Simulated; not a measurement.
# interstitial Li in Si: molecular dynamics, part 2 of 3

Aim: see whether the interstitial stays in its void or moves on. The start is relaxed first. Runs: 200 steps of 1.5 fs under a Langevin thermostat at 900 K; 120 steps of 1 fs under a Nosé-Hoover thermostat at 1260 K. The host cell (diamond) has 16 atoms; the extra atom is the last.

DFT PBEsol, plane waves, PAW, scalar-relativistic, collinear spin. Earlier steps stand in the parts before.

## (7) Snapshots as a file

Extended XYZ, with forces in eV/Å:

```xyz
17
Lattice="0.000 5.430 5.430 5.430 0.000 5.430 5.430 5.430 0.000" Properties=species:S:1:pos:R:3:forces:R:3 pbc="T T T" time_fs=49.5 T=696 dE=1.8534
Si    0.233    0.156    0.081   -1.667   -1.604    0.551
Si    1.453    1.282    1.571    0.532    2.086   -1.333
Si    2.656    2.721   -0.026    0.623    0.842    0.767
Si    4.116    4.204    1.554    0.110   -0.851   -2.558
Si    2.848    0.091    2.809    0.285   -0.732   -0.265
Si    4.071    1.268    4.254    0.496    1.261    0.368
Si    5.315    2.626    2.768    1.172    0.770    0.364
Si    6.849    4.343    4.066   -0.860   -2.675    0.516
Si    0.075    2.742    2.696   -0.900    0.206   -0.863
Si    1.265    4.145    4.011    1.075    0.529    0.514
Si    2.787    5.569    2.782   -1.697    0.284   -0.925
Si    4.162    6.869    4.010   -0.558    0.795    1.414
Si    2.523    2.672    5.382    0.600    0.440    0.729
Si    3.998    4.127    6.834    0.593   -0.822   -1.022
Si    5.431    5.539    5.425   -0.072   -0.055    0.808
Si    6.753    6.826    6.836   -0.202   -0.312    0.426
Li    3.921    4.072    4.082    0.471   -0.161    0.508
17
Lattice="0.000 5.430 5.430 5.430 0.000 5.430 5.430 5.430 0.000" Properties=species:S:1:pos:R:3:forces:R:3 pbc="T T T" time_fs=100.5 T=798 dE=2.3760
Si    0.238   -0.071    0.341    0.328    1.352   -1.209
Si    1.570    1.416    1.610    0.775    0.199   -0.928
Si    2.783    2.896   -0.077   -1.423   -1.114    0.766
Si    4.198    3.993    1.296   -0.323   -0.469    2.155
Si    3.057    0.131    2.968   -0.646   -0.786   -0.558
Si    4.182    1.537    4.575    0.870   -2.098   -0.652
Si    5.528    2.590    2.918   -0.672    0.019   -0.955
Si    6.720    4.146    4.061    2.730   -0.081   -1.040
Si   -0.120    2.766    2.448    0.466   -0.645    0.783
Si    1.104    4.013    3.990    0.329   -0.265    1.135
Si    2.688    5.220    2.817   -0.298    1.619   -1.511
Si    3.943    6.972    3.919    0.916   -1.264    0.016
Si    2.471    2.661    5.517   -0.537    0.987    0.533
Si    4.107    4.130    6.560   -0.976    1.435    0.213
Si    5.600    5.581    5.232   -2.300    1.381    1.246
Si    6.715    6.670    6.980    0.768   -0.650   -0.558
Li    4.025    3.897    4.004   -0.006    0.378    0.563
17
Lattice="0.000 5.430 5.430 5.430 0.000 5.430 5.430 5.430 0.000" Properties=species:S:1:pos:R:3:forces:R:3 pbc="T T T" time_fs=150.0 T=624 dE=1.7025
Si    0.121    0.085    0.459    0.254    0.360   -0.788
Si    1.704    1.430    1.604   -1.886    1.530   -1.211
Si    2.650    2.862   -0.051    0.369   -0.994   -0.296
Si    4.160    3.920    1.318   -0.856    0.804    0.986
Si    2.973    0.143    2.854    1.420   -0.286    0.309
Si    4.284    1.385    4.339   -0.796    0.545    0.782
Si    5.465    2.703    2.808    1.553   -0.244   -0.436
Si    6.914    4.306    3.955   -1.541   -0.947    0.664
Si   -0.056    2.794    2.564    0.197   -0.067    0.516
Si    1.035    4.146    4.224    0.934   -0.220   -0.447
Si    2.595    5.333    2.795   -1.331    0.384   -1.741
Si    3.915    6.834    3.884    0.405    1.123    0.386
Si    2.597    2.909    5.560    0.117   -0.753    0.198
Si    4.145    4.368    6.671   -0.366   -1.310    0.382
Si    5.379    5.626    5.226    1.228    0.595    0.325
Si    6.773    6.830    6.830   -0.001   -0.558   -0.307
Li    3.836    3.873    3.860    0.300    0.039    0.677
17
Lattice="0.000 5.430 5.430 5.430 0.000 5.430 5.430 5.430 0.000" Properties=species:S:1:pos:R:3:forces:R:3 pbc="T T T" time_fs=199.5 T=849 dE=1.5559
Si   -0.056    0.005    0.215   -0.064   -0.635    0.792
Si    1.399    1.476    1.303    0.738   -0.468    1.152
Si    2.696    2.681   -0.262   -0.192   -0.404    0.626
Si    3.902    3.849    1.330    0.344    1.149    0.129
Si    2.962    0.244    2.891   -0.427    0.489   -1.034
Si    4.239    1.588    4.473   -1.145   -0.386   -1.140
Si    5.421    2.676    2.772    0.677    0.471   -0.369
Si    6.910    4.223    3.974   -0.359   -0.464   -0.810
Si   -0.011    2.737    2.775   -0.287   -0.079   -2.407
Si    1.076    4.049    4.186    1.364    1.262    0.037
Si    2.374    5.434    2.457    1.143   -1.452    1.370
Si    4.035    6.743    3.827   -1.412   -0.113   -0.262
Si    2.552    2.827    5.600    0.624    0.529   -0.367
Si    4.097    4.224    6.753   -0.037   -0.059    1.074
Si    5.393    5.477    5.186    0.110   -0.425    0.616
Si    6.636    6.761    6.593   -1.301    1.049    0.516
Li    3.671    4.242    3.948    0.224   -0.466    0.077
17
Lattice="0.000 5.430 5.430 5.430 0.000 5.430 5.430 5.430 0.000" Properties=species:S:1:pos:R:3:forces:R:3 pbc="T T T" time_fs=250.5 T=872 dE=1.8034
Si   -0.067    0.132    0.403    0.187   -0.449   -1.483
Si    1.577    1.477    1.338   -0.737    1.148   -0.363
Si    2.913    2.529   -0.321   -0.651   -0.304   -0.677
Si    3.969    3.850    1.219    0.729    0.128   -0.040
Si    2.865    0.361    2.795   -0.349   -1.403    0.511
Si    4.132    1.538    4.302   -0.365   -0.027    1.123
Si    5.348    2.682    2.733    1.193   -0.200   -1.014
Si    6.956    4.033    3.789   -0.364    0.689    1.363
Si    0.039    2.836    2.638    0.216   -0.840   -0.150
Si    1.170    4.203    4.131   -0.369    1.207   -0.285
Si    2.485    5.224    2.285   -0.519    1.332    1.219
Si    4.233    6.523    3.684   -0.975    0.560   -0.184
Si    2.554    3.041    5.543   -0.137   -1.724    0.227
Si    3.958    4.209    6.915    0.831    0.580   -0.006
Si    5.352    5.367    5.389    1.090   -0.627   -0.729
Si    6.643    6.878    6.598   -0.122   -0.292    0.419
Li    3.771    4.056    3.858    0.341    0.221    0.069
17
Lattice="0.000 5.430 5.430 5.430 0.000 5.430 5.430 5.430 0.000" Properties=species:S:1:pos:R:3:forces:R:3 pbc="T T T" time_fs=300.0 T=792 dE=2.4107
Si   -0.198    0.196    0.258    1.387   -0.303    0.583
Si    1.342    1.576    1.487   -0.434   -0.838   -0.143
Si    2.670    2.386   -0.184    0.423    1.148    0.135
Si    4.090    3.831    1.149   -1.181    0.403    0.755
Si    2.870    0.258    2.645   -0.479    0.204    1.969
Si    4.126    1.580    4.346   -1.812    0.775   -1.397
Si    5.490    2.729    2.735   -0.923   -0.425   -0.035
Si    6.976    3.967    3.914    1.060    1.024    0.042
Si    0.049    2.891    2.876   -0.383    0.436    0.616
Si    1.300    4.526    4.258   -1.075   -1.652    0.514
Si    2.364    5.502    2.558    1.371   -0.930   -1.358
Si    3.937    6.652    3.735    1.967    0.257    0.924
Si    2.533    3.031    5.691    1.282    0.212   -0.785
Si    4.196    4.285    6.910   -0.197   -1.242   -0.215
Si    5.622    5.158    5.386   -0.384    1.980   -0.578
Si    6.622    6.915    6.713   -0.272   -0.939   -1.376
Li    3.995    4.179    3.755   -0.351   -0.111    0.351
```

Reading of run 1. Against a set 900 K the second half averages 860 K with a spread of 147 K (in equilibrium 17 atoms would scatter by about 178 K, over a far longer run). No atom gets farther than 0.55 Å from its start, with the drift of the whole removed, against a typical distance of 2.3 Å between sites at the start. The interstitial Li17 strays up to 0.47 Å from where this run began and ends 0.33 Å from it (the host's drift taken out), so it has kept its site.

## (8) Run 2

120 steps of 1 fs under a Nosé-Hoover thermostat at 1260 K, starting from the last frame of an earlier run, with new velocities.

Contents of input.yaml:

```yaml
accuracy: low
crystal:
  lattice:
    - [0.0, 5.43, 5.43]
    - [5.43, 0.0, 5.43]
    - [5.43, 5.43, 0.0]
  atoms:
    - { symbol: Si, position: [0.05996255, -0.01250442, -0.02392055] }
    - { symbol: Si, position: [0.15843911, 0.11542601, 0.1318006] }
    - { symbol: Si, position: [-0.04315213, 0.00919118, 0.48257951] }
    - { symbol: Si, position: [0.08201325, 0.12960228, 0.62356157] }
    - { symbol: Si, position: [0.00305343, 0.4841018, 0.04448658] }
    - { symbol: Si, position: [0.16573734, 0.6347202, 0.12519782] }
    - { symbol: Si, position: [-0.00243213, 0.50615222, 0.50492783] }
    - { symbol: Si, position: [0.08337927, 0.63751434, 0.64712527] }
    - { symbol: Si, position: [0.52646321, 0.00310607, 0.00589296] }
    - { symbol: Si, position: [0.68912325, 0.09503541, 0.14444834] }
    - { symbol: Si, position: [0.52453736, -0.05335461, 0.48862157] }
    - { symbol: Si, position: [0.59387813, 0.09392675, 0.63110635] }
    - { symbol: Si, position: [0.56980982, 0.47817069, -0.01163038] }
    - { symbol: Si, position: [0.64451377, 0.62807078, 0.14465534] }
    - { symbol: Si, position: [0.45325804, 0.53867154, 0.49670162] }
    - { symbol: Si, position: [0.6451638, 0.59115686, 0.62840857] }
    - { symbol: Li, position: [0.36273972, 0.32877359, 0.40689695], spin: 1.0 }
magnetization:
  spin_polarized: true
basis:
  ecutwfc: 420.0
kpoints:
  mp_grid: { grid: [2, 2, 2] }
hamiltonian:
  xc: pbesol
  pseudopotentials: { kind: paw, paw: { folder: soft_1 } }
scf:
  occupations: { method: fermi_dirac, width: 0.05 }
  lower_state_search: "off"
md:
  timestep: 1
  n_steps: 120
  ensemble: nvt_nose_hoover
  temperature: 1260.0
  initial_velocities: maxwell_boltzmann
  seed: 623478
  nose_hoover: { tau: 200.0, chain_length: 3 }
```

Started as:

```bash
$ dft run input.yaml --threads 1 --pin off --max-ram 3072MiB --backend cpu --events-out ev --progress --plain --runs-dir out
```

Output (excerpt; [...] marks lines left out):

```text
Warning: md: disabling space-group detection — thermal motion breaks the input geometry's symmetry, so no spatial operation reduces the k-mesh or symmetrises the density; time reversal is kept, so that k and −k are solved as one point where they differ and the mesh holds both, and exact [...]
Warning: <dir> the record states the generating functional pbe (its physics header spells it `PBE`), which answers neither for hamiltonian.xc's functional nor for the pbesol family's — results may be inconsistent (PPs are generated against a specific XC)
[...]
Warning: RAYON_NUM_THREADS=1 ignored (pool sized by the plan → 1); use --threads N
[...]
Pseudopotentials: kind: paw
Pseudopotential: Si, paw, valence charge 4, recommended cutoff 420 eV (normal), <dir>
Pseudopotential: Li, paw, valence charge 3, recommended cutoff 420 eV (normal), <dir>
[...]
WARN: the starting moments were not kept: the SCF closed with an absolute magnetisation of 4.7e-6 μB, where they sum to 1 μB in size (1 site). That is at most 0.1 of that sum. Measured as dr2_m measures the in/out step, that magnetisation stands 3.8e-13 eV from none, at or under the [...]
md step     0: t =     0.00 fs  T =  1260.0 K  F+E_penalty+E_count = -10142.86486776 eV  E_kin = 2.605882 eV  conserved = -10140.25898618 eV  (14 SCF iters)
[...]
Starting moments: Σ|m| = 1 μB on 1 of 17 sites; this step starts from the density that it was given
[...]
spin=Collinear: Kerker preconditioning applied to the charge; magnetization (m = ρ↑ − ρ↓) channel mixes plain (no charge-response kernel on spin).
SCF iter   2: F=—  HF=-10142.916572 eV  |F-HF|=—  |Δ(HF+E_count)|=   1.99e-2  Δρ=1.58e-3 (↑1.47e-3 ↓1.58e-3)  dr2=3.13e-3  dr2_m=6.43e-3  M=-0.000 μB ∫|m|=0.008 μB  β_m=0.65  ethr=7.02e-6  ⟨swp⟩=2.0  Hψ=832  notcnv=0
```

## (9) The log goes on: dynamics from the last frame of the run before

Output, continued (excerpt; [...] marks lines left out):

```text
SCF iter   3: F=—  HF=-10142.935487 eV  |F-HF|=—  |Δ(HF+E_count)|=   1.89e-2  Δρ=3.97e-5 (↑3.92e-5 ↓3.97e-5)  dr2=1.99e-5  dr2_m=1.73e-6  M=0.000 μB ∫|m|=0.000 μB  β_m=0.75  ethr=4.67e-6  ⟨swp⟩=2.1  Hψ=1356  notcnv=0
[...]
md step     1: t =     1.00 fs  T =  1294.1 K  F+E_penalty+E_count = -10142.93549180 eV  E_kin = 2.676414 eV  conserved = -10140.25907693 eV  (7 SCF iters)
[...]
  atom   4  Si     1.23239561    -0.19061534    -2.52511418
  atom   5  Si    -0.22759413    -0.58541101     0.73336857
  atom   6  Si     0.44412533     0.61996777     2.25877726
  atom   7  Si     0.91868465     0.20416777     0.74797000
  atom   8  Si    -1.71125972     0.42215980    -1.33168677
[...]
--- MD trajectory: 120 steps, t = 0.0 → 120.0 fs ---
  final state: T = 973.7 K   F+E_penalty+E_count = -10142.19002336 eV   E_kin = 2.013666 eV
  conserved energy: peak-to-peak 2.109e-3 eV (1.241e-4 eV/atom) over 120.0 fs
```

It took 26 min on 1 thread of Arm Neoverse V1, shared host; peak memory 0.65 GiB.

## (10) The trajectory

The trajectory, every 9 steps (energies from step 0); msd is the mean square displacement from the start, the centre of mass held:

```
time (fs)  T (K)  potential energy change (meV/atom)  conserved energy change (meV/atom)  msd Li (Å²)  msd Si (Å²)
      0.0   1260                                 0.0                                0.00        0.000        0.000
      9.0   1346                               -10.5                               -0.01        0.071        0.008
     18.0   1047                                26.0                                0.06        0.263        0.030
     27.0    952                                37.5                                0.04        0.459        0.053
     36.0   1017                                29.7                                0.04        0.538        0.070
     45.0   1181                                10.1                                0.02        0.497        0.079
     54.0   1294                                -3.4                                0.01        0.415        0.083
     63.0   1222                                 5.8                                0.01        0.320        0.088
     72.0   1032                                29.2                                0.04        0.232        0.099
     81.0    956                                38.9                                0.05        0.207        0.114
     90.0   1069                                25.7                                0.07        0.189        0.133
     99.0   1444                               -19.3                                0.00        0.144        0.158
    108.0   1483                               -23.2                               -0.02        0.187        0.192
    117.0   1071                                27.6                                0.08        0.326        0.229
    120.0    974                                39.7                                0.10        0.371        0.240
```

time (fs), T (K) and a bar:
```
      0.0       1260 ################
      5.0       1374 #####################
     10.0       1323 ###################
     16.0       1114 ########
     21.0        976 #
     26.0        948 
     31.0        975 #
     37.0       1030 ####
     42.0       1120 #########
     47.0       1217 ##############
     52.0       1280 #################
     57.0       1297 ##################
     63.0       1222 ##############
     68.0       1107 ########
     73.0       1018 ####
     78.0        970 #
     83.0        955 
     89.0       1039 #####
     94.0       1228 ##############
     99.0       1444 #########################
    104.0       1543 ##############################
    110.0       1410 #######################
    115.0       1164 ###########
    120.0        974 #
```

Pair distribution over the second half of the run:

```
r (Å)  g Si–Si  g Si–Li
 0.68     0.00     0.00
 0.84     0.00     0.00
 1.00     0.00     0.00
 1.16     0.00     0.00
 1.32     0.00     0.00
 1.48     0.00     0.00
 1.64     0.00     0.00
 1.80     0.00     0.00
 1.96     0.00     0.00
 2.12     0.60     0.35
 2.28     3.50     3.04
 2.44     2.71     3.32
 2.60     0.59     1.81
 2.76     0.19     3.14
 2.92     0.00     1.83
 3.08     0.00     0.79
```

First peaks of g(r) (not always the tallest), and, where a minimum follows, the mean number of second-named atoms round a first-named one up to the next minimum:

```
 pair  peak (Å)  height  minimum (Å)  neighbours
Si–Si      2.36     3.9            -           -
Si–Li      2.36     3.8            -           -
```

(Continued in part 3 of 3.)
